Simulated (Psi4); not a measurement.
# TPSSh/def2-SVPD run of BHOF2 (difluorohydroxyborane)

Aim: the vertical singlet–triplet gap of BHOF2 (difluorohydroxyborane) at TPSSh/def2-SVPD, from 2 runs. 

Program for the calculation: Psi4 1.11.

**1. Starting point**

The species is BHOF2 (5 atoms), meant as a singlet with charge 0. As SMILES, `OB(F)F`. The shape is that of a PBE0-D4/def2-TZVP optimisation.

Bond lengths: O1–B2 1.345 Å, B2–F3 1.317 Å, B2–F4 1.327 Å, O1–H5 0.960 Å. Angles: O1–B2–F3 119.5°, O1–B2–F4 122.2°, F3–B2–F4 118.3°, B2–O1–H5 113.5°.

**2. Energy and forces at TPSSh/def2-SVPD**

The input, bf2ho.json:

```json
{
 "schema_name": "qcschema_input",
 "schema_version": 1,
 "molecule": {
  "schema_name": "qcschema_molecule",
  "schema_version": 2,
  "symbols": ["O", "B", "F", "F", "H"],
  "geometry": [0.07300012, 1.89114342, 0.32939816, 0.19985743, -0.64715561, 0.25928932, 1.38144649, -1.86493292, 2.08002155, -0.83059132, -1.9878596, -1.59366273, -0.82371272, 2.60880471, -1.0750274],
  "molecular_charge": 0,
  "molecular_multiplicity": 1,
  "fix_symmetry": "c1",
  "fix_com": true,
  "fix_orientation": true
 },
 "driver": "gradient",
 "model": {
  "method": "tpssh",
  "basis": "def2-SVPD"
 },
 "keywords": {
  "puream": true,
  "e_convergence": 1e-09,
  "d_convergence": 1e-08,
  "scf_type": "pk",
  "dft_radial_points": 99,
  "dft_spherical_points": 590
 }
}
```

The run is started by

```
$ psi4 --qcschema bf2ho.json -n 1 --memory 2200MB
```

stdout:

```text
[...]
  Running in c1 symmetry.
[...]
  Nuclear repulsion =  112.725598750141998
[...]
  Multiplicity = 1
[...]
  Nalpha       = 16
  Nbeta        = 16
[...]
    Number of basis functions: 97
[...]
   @RKS iter   1:  -300.10436184228746   -2.83144e-01   8.12793e-03 ADIIS/DIIS
[...]
   @RKS iter  11:  -300.32098563584162    2.27374e-13   2.09642e-09 DIIS
[...]
    Orbital Energies [Eh]
    ---------------------
    Doubly Occupied:
       1A    -24.637384     2A    -24.632170     3A    -19.114095
       4A     -6.836747     5A     -1.205397     6A     -1.176122
       7A     -1.030157     8A     -0.590010     9A     -0.551144
      10A     -0.520250    11A     -0.484519    12A     -0.447273
      13A     -0.423638    14A     -0.410303    15A     -0.380097
      16A     -0.363031
[...]
  @RKS Final Energy:  -300.32098563584162
   => Energetics <=
    Nuclear Repulsion Energy =            112.7255987501419980
    One-Electron Energy =                -639.4687250758265691
    Two-Electron Energy =                 257.1644816234967834
    DFT Exchange-Correlation Energy =     -30.7423409336538676
    Empirical Dispersion Energy =           0.0000000000000000
    VV10 Nonlocal Energy =                  0.0000000000000000
    Total Energy =                       -300.3209856358416232
[...]
 Multipole Moments:
 ------------------------------------------------------------------------------------
     Multipole            Electronic (a.u.)      Nuclear  (a.u.)        Total (a.u.)
 ------------------------------------------------------------------------------------
 L = 1.  Multiply by 2.5417464519 to convert [e a0] to [Debye]
 Dipole X            :         -6.0461441            5.7172719           -0.3288722
 Dipole Y            :         20.6773994          -20.1729587            0.5044407
 Dipole Z            :         -7.7222854            7.2338339           -0.4884515
 Magnitude           :                                                    0.7753723
[...]
  -Total Gradient:
     Atom            X                  Y                   Z
    ------   -----------------  -----------------  -----------------
       1       -0.002412849695    -0.001578718897    -0.004168985565
       2        0.000117102162    -0.005661356574    -0.000427709002
       3       -0.004983861595     0.005098754439    -0.007684261584
       4        0.004256913854     0.005695208271     0.007670539322
       5        0.003033631551    -0.003602126420     0.004623174197
[...]
```

The result, in JSON:

```text
{
 "driver": "gradient",
 "model": {
  "method": "tpssh",
  "basis": "def2-SVPD"
 },
 "success": true,
 "return_result": [-0.002412849694734237, -0.0015787188974460964, -0.0041689855645586915, 0.00011710216177035764, -0.005661356573784408, -0.0004277090020282249, -0.004983861595349054, 0.005098754439149006, -0.007684261584198104, 0.0042569138535066, 0.005695208271408236, 0.0076705393220748985, 0.0030336315513091183, -0.003602126420031604, 0.004623174197387447],
 "properties": {
  "calcinfo_nbasis": 97,
  "calcinfo_nmo": 97,
  "calcinfo_nalpha": 16,
  "calcinfo_nbeta": 16,
  "calcinfo_natom": 5,
  "nuclear_repulsion_energy": 112.725598750142,
  "return_energy": -300.3209856358416,
  "return_gradient": [-0.002412849694734237, -0.0015787188974460964, -0.0041689855645586915, 0.00011710216177035764, -0.005661356573784408, -0.0004277090020282249, -0.004983861595349054, 0.005098754439149006, -0.007684261584198104, 0.0042569138535066, 0.005695208271408236, 0.0076705393220748985, 0.0030336315513091183, -0.003602126420031604, 0.004623174197387447],
  "scf_one_electron_energy": -639.4687250758266,
  "scf_two_electron_energy": 257.1644816234968,
  "scf_xc_energy": -30.742340933653868,
  "scf_dipole_moment": [-0.32887221867839056, 0.5044407246032208, -0.48845150104499613],
  "scf_total_energy": -300.3209856358416,
  "scf_total_gradient": [-0.002412849694734237, -0.0015787188974460964, -0.0041689855645586915, 0.00011710216177035764, -0.005661356573784408, -0.0004277090020282249, -0.004983861595349054, 0.005098754439149006, -0.007684261584198104, 0.0042569138535066, 0.005695208271408236, 0.0076705393220748985, 0.0030336315513091183, -0.003602126420031604, 0.004623174197387447],
  "scf_iterations": 11
 }
}
```

Run time: 24 s. Hardware: 1 thread of AMD EPYC 9B45 (Zen 5), shared host; peak memory 1 GiB.

**3. The triplet at the same level**

The input, calc.in:

```
memory 2.2 GB

molecule m {
  0 3
  O      0.038630     1.000750     0.174310
  B      0.105760    -0.342460     0.137210
  F      0.731030    -0.986880     1.100700
  F     -0.439530    -1.051930    -0.843330
  H     -0.435890     1.380520    -0.568880
  units angstrom
  symmetry c1
}

set basis def2-SVPD
set reference uks
set puream true
set e_convergence 1e-09
set d_convergence 1e-08
set scf_type pk
set dft_radial_points 99
set dft_spherical_points 590
set maxiter 100

e_tot, wfn = gradient("tpssh", return_wfn=True)
oeprop(wfn, "DIPOLE", "WIBERG_LOWDIN_INDICES", "LOWDIN_CHARGES")
print_variables()
```

The run is started by

```
$ psi4 -n 1 calc.in calc.out
```

calc.out:

```text
[...]
  Running in c1 symmetry.
[...]
  Nuclear repulsion =  112.725598717264262
[...]
  Multiplicity = 3
[...]
  Nalpha       = 17
  Nbeta        = 15
[...]
    Number of basis functions: 97
[...]
   @UKS iter   1:  -299.73098296666956    9.02347e-02   7.45804e-03 DIIS/ADIIS
[...]
   @UKS iter  24:  -299.99583428159821   -1.62004e-11   7.85399e-09 DIIS
[...]
   @S^2 Observed:                2.003092456E+00
[...]
    Orbital Energies [Eh]
    ---------------------
    Alpha Occupied:
       1A    -24.706663     2A    -24.704649     3A    -19.314857
       4A     -6.930218     5A     -1.276146     6A     -1.243358
       7A     -1.212330     8A     -0.726551     9A     -0.619323
      10A     -0.615624    11A     -0.604538    12A     -0.549170
      13A     -0.527333    14A     -0.498708    15A     -0.490830
      16A     -0.463779    17A     -0.096461
    Alpha Virtual:
      18A     -0.067671    19A     -0.012630    20A      0.042592
      21A      0.045427    22A      0.068013    23A      0.077716
      24A      0.104207    25A      0.120968    26A      0.127685
[...]
  @UKS Final Energy:  -299.99583428159821
   => Energetics <=
    Nuclear Repulsion Energy =            112.7255987172642619
    One-Electron Energy =                -636.2695168956728367
    Two-Electron Energy =                 254.1317122868363185
    DFT Exchange-Correlation Energy =     -30.5836283900259289
    Empirical Dispersion Energy =           0.0000000000000000
    VV10 Nonlocal Energy =                  0.0000000000000000
    Total Energy =                       -299.9958342815982064
[...]
  -Total Gradient:
     Atom            X                  Y                   Z
    ------   -----------------  -----------------  -----------------
       1       -0.051983976006    -0.038315007009    -0.090251751848
       2       -0.001547170146     0.106767483815     0.009307803778
       3       -0.003217241501    -0.004138914988    -0.005813661483
       4       -0.002005523276    -0.010545099093    -0.004509333115
       5        0.058764707451    -0.053816983314     0.091279438604
[...]
 Multipole Moments:
 ------------------------------------------------------------------------------------
     Multipole            Electronic (a.u.)      Nuclear  (a.u.)        Total (a.u.)
 ------------------------------------------------------------------------------------
 L = 1.  Multiply by 2.5417464519 to convert [e a0] to [Debye]
 Dipole X            :          0.9576414           -0.5864318            0.3712097
 Dipole Y            :         -3.0558357            2.8269837           -0.2288520
 Dipole Z            :          1.2479138           -0.6583888            0.5895250
 Magnitude           :                                                    0.7332869
[...]
```

Wall time 77 s (1 thread of AMD EPYC 9B45 (Zen 5), shared host); peak memory 1 GiB.

**4. What came out**

Level: TPSSh/def2-SVPD.

```
                                        quantity          value
                           singlet: total energy  -300.32099 Eh
                          singlet: dipole moment         1.97 D
                            singlet: HOMO energy       -9.88 eV
                            singlet: LUMO energy       -0.44 eV
                          singlet: HOMO–LUMO gap        9.44 eV
               singlet: largest force on an atom     0.539 eV/Å
                           triplet: total energy  -299.99583 Eh
                          triplet: dipole moment         1.86 D
     triplet: HOMO energy (highest over α and β)       -2.62 eV
                                   triplet: ⟨S²⟩          2.003
               triplet: largest force on an atom     6.231 eV/Å
vertical energy of the triplet above the singlet       8.848 eV
```

What this shows: At this shape the triplet lies 8.85 eV (204 kcal/mol) above the singlet. The largest force (singlet) is 0.54 eV/Å: the shape isn't a stationary point for this species at this level.
